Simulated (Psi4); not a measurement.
# wB97M-V/aug-cc-pVDZ run of B2H2Cl2 (SMILES BB(Cl)Cl)

What is the vertical singlet–triplet gap of B2H2Cl2 at wB97M-V/aug-cc-pVDZ? 

The results are computed with Psi4 1.11.

## (1) Starting point

The species is B2H2Cl2 (6 atoms), meant as a singlet with charge 0. SMILES: `BB(Cl)Cl`. The shape is that of a GFN2-xTB optimisation. This is one conformer, not always the lowest.

Bond lengths: B1–B2 1.690 Å, B2–Cl3 1.730 Å, B2–Cl4 1.728 Å, B1–H5 1.168 Å, B1–H6 1.168 Å. Angles: B1–B2–Cl3 122.5°, B1–B2–Cl4 122.7°, Cl3–B2–Cl4 114.8°, B2–B1–H5 121.7°, B2–B1–H6 121.7°, H5–B1–H6 116.6°.

## (2) A single-point energy at wB97M-V/aug-cc-pVDZ

calc.inp

```
memory 1.6 GB

molecule molecule1 {
  0 1
  B     -0.881790     0.204490     0.292180
  B      0.685610    -0.155420    -0.227590
  Cl     1.933640    -0.658040     0.859300
  Cl     1.166010    -0.054660    -1.884420
  H     -1.195420     0.100710     1.412610
  H     -1.708050     0.562930    -0.452070
  units angstrom
  symmetry c1
  no_reorient
  no_com
}

set puream true
set e_convergence 1e-09
set d_convergence 1e-08
set scf_type pk
set dft_radial_points 99
set dft_spherical_points 590

energy("wb97m-v/aug-cc-pVDZ")
```

Command:

```
$ psi4 -i calc.inp -o calc.out -n 1
```

calc.out:

```text
[...]
  Running in c1 symmetry.
[...]
  Nuclear repulsion =  159.213990176857635
[...]
  Multiplicity = 1
[...]
  Nalpha       = 23
  Nbeta        = 23
[...]
    Number of basis functions: 118
[...]
   @RKS iter   1:  -971.22159229524004   -4.84042e-01   2.20282e-03 ADIIS/DIIS
[...]
   @RKS iter  11:  -971.27404120130177   -6.36646e-12   5.38468e-09 DIIS
[...]
    Orbital Energies [Eh]
    ---------------------
    Doubly Occupied:
       1A   -101.898756     2A   -101.898496     3A     -9.665880
       4A     -9.665589     5A     -7.367623     6A     -7.367334
       7A     -7.363954     8A     -7.363664     9A     -7.361298
      10A     -7.361012    11A     -7.001872    12A     -6.932490
      13A     -1.002666    14A     -0.959649    15A     -0.666406
      16A     -0.600073    17A     -0.538572    18A     -0.502768
      19A     -0.493319    20A     -0.457006    21A     -0.435156
      22A     -0.413914    23A     -0.400986
[...]
  @RKS Final Energy:  -971.27404120130177
   => Energetics <=
    Nuclear Repulsion Energy =            159.2139901768576351
    One-Electron Energy =               -1654.4589760638505140
    Two-Electron Energy =                 573.5390028059487122
    DFT Exchange-Correlation Energy =     -49.7566245066789676
    Empirical Dispersion Energy =           0.0000000000000000
    VV10 Nonlocal Energy =                  0.1885663864214101
    Total Energy =                       -971.2740412013017703
[...]
 Multipole Moments:
 ------------------------------------------------------------------------------------
     Multipole            Electronic (a.u.)      Nuclear  (a.u.)        Total (a.u.)
 ------------------------------------------------------------------------------------
 L = 1.  Multiply by 2.5417464519 to convert [e a0] to [Debye]
 Dipole X            :        -92.5112669           92.2369275           -0.2743394
 Dipole Y            :         21.2442130          -21.1779906            0.0662224
 Dipole Z            :         30.5948744          -30.5068882            0.0879862
 Magnitude           :                                                    0.2956165
[...]
```

Wall time 2.5 min (1 thread of Intel Xeon at 2.60GHz (Ice Lake), shared host); peak memory 0.97 GiB.

## (3) The triplet

job.py

```python
import psi4

psi4.set_memory('1600 MB')
psi4.set_num_threads(1)
psi4.set_output_file('run.log', False)

molecule = psi4.geometry("""
0 3
B     -0.881790     0.204490     0.292180
B      0.685610    -0.155420    -0.227590
Cl     1.933640    -0.658040     0.859300
Cl     1.166010    -0.054660    -1.884420
H     -1.195420     0.100710     1.412610
H     -1.708050     0.562930    -0.452070
units angstrom
symmetry c1
""")

options = {'reference': 'uks', 'puream': True, 'e_convergence': 1e-09, 'd_convergence': 1e-08, 'scf_type': 'pk', 'dft_radial_points': 99, 'dft_spherical_points': 590, 'maxiter': 200}
psi4.set_options(options)

result, w = psi4.energy('wb97m-v/aug-cc-pVDZ', molecule=molecule, return_wfn=True)
print(f'wb97m-v/aug-cc-pVDZ energy: {result:.10f} Eh')
```

Command:

```
$ python job.py
```

run.log:

```text
[...]
  Running in c1 symmetry.
[...]
  Nuclear repulsion =  159.213990176857607
[...]
  Multiplicity = 3
[...]
  Nalpha       = 24
  Nbeta        = 22
[...]
    Number of basis functions: 118
[...]
   @UKS iter   1:  -970.91443041976390   -1.76881e-01   4.02621e-03 DIIS/ADIIS
[...]
   @UKS iter  32:  -971.10926962340886   -1.79625e-11   5.33469e-09 DIIS
[...]
   @S^2 Observed:                2.004903515E+00
[...]
    Orbital Energies [Eh]
    ---------------------
    Alpha Occupied:
       1A   -101.900203     2A   -101.900058     3A     -9.666854
       4A     -9.666676     5A     -7.368056     6A     -7.367876
       7A     -7.364881     8A     -7.364720     9A     -7.364003
      10A     -7.363822    11A     -6.979609    12A     -6.929510
      13A     -1.001386    14A     -0.959857    15A     -0.702322
      16A     -0.612975    17A     -0.553402    18A     -0.513247
      19A     -0.509838    20A     -0.492714    21A     -0.437583
      22A     -0.421086    23A     -0.402864    24A     -0.285851
    Alpha Virtual:
      25A      0.017127    26A      0.029759    27A      0.031285
[...]
  @UKS Final Energy:  -971.10926962340886
   => Energetics <=
    Nuclear Repulsion Energy =            159.2139901768576067
    One-Electron Energy =               -1654.3464020942665229
    Two-Electron Energy =                 573.5370987766824555
    DFT Exchange-Correlation Energy =     -49.7016872829323546
    Empirical Dispersion Energy =           0.0000000000000000
    VV10 Nonlocal Energy =                  0.1877308002499510
    Total Energy =                       -971.1092696234088635
[...]
 Multipole Moments:
 ------------------------------------------------------------------------------------
     Multipole            Electronic (a.u.)      Nuclear  (a.u.)        Total (a.u.)
 ------------------------------------------------------------------------------------
 L = 1.  Multiply by 2.5417464519 to convert [e a0] to [Debye]
 Dipole X            :          2.6810245           -3.3240549           -0.6430304
 Dipole Y            :         -0.6112009            0.7575990            0.1463982
 Dipole Z            :         -0.8892518            1.0998375            0.2105857
 Magnitude           :                                                    0.6922910
[...]
```

On the terminal:

```text
wb97m-v/aug-cc-pVDZ energy: -971.1092696234 Eh
```

It took 7.4 min on 1 thread of Intel Xeon at 2.60GHz (Ice Lake), shared host; peak memory 0.97 GiB.

## (4) Results

Level: wB97M-V/aug-cc-pVDZ.

| quantity | value |
| --- | --- |
| singlet: total energy | -971.27404 Eh |
| singlet: dipole moment | 0.75 D |
| singlet: HOMO energy | -10.91 eV |
| singlet: LUMO energy | -1.47 eV |
| singlet: HOMO–LUMO gap | 9.44 eV |
| triplet: total energy | -971.10927 Eh |
| triplet: dipole moment | 1.76 D |
| triplet: HOMO energy (highest over α and β) | -7.78 eV |
| triplet: LUMO energy (lowest over α and β) | -6.05 eV |
| triplet: ⟨S²⟩ | 2.005 |
| vertical energy of the triplet above the singlet | 4.484 eV |

What this shows: At this shape the triplet lies 4.48 eV (103 kcal/mol) above the singlet.
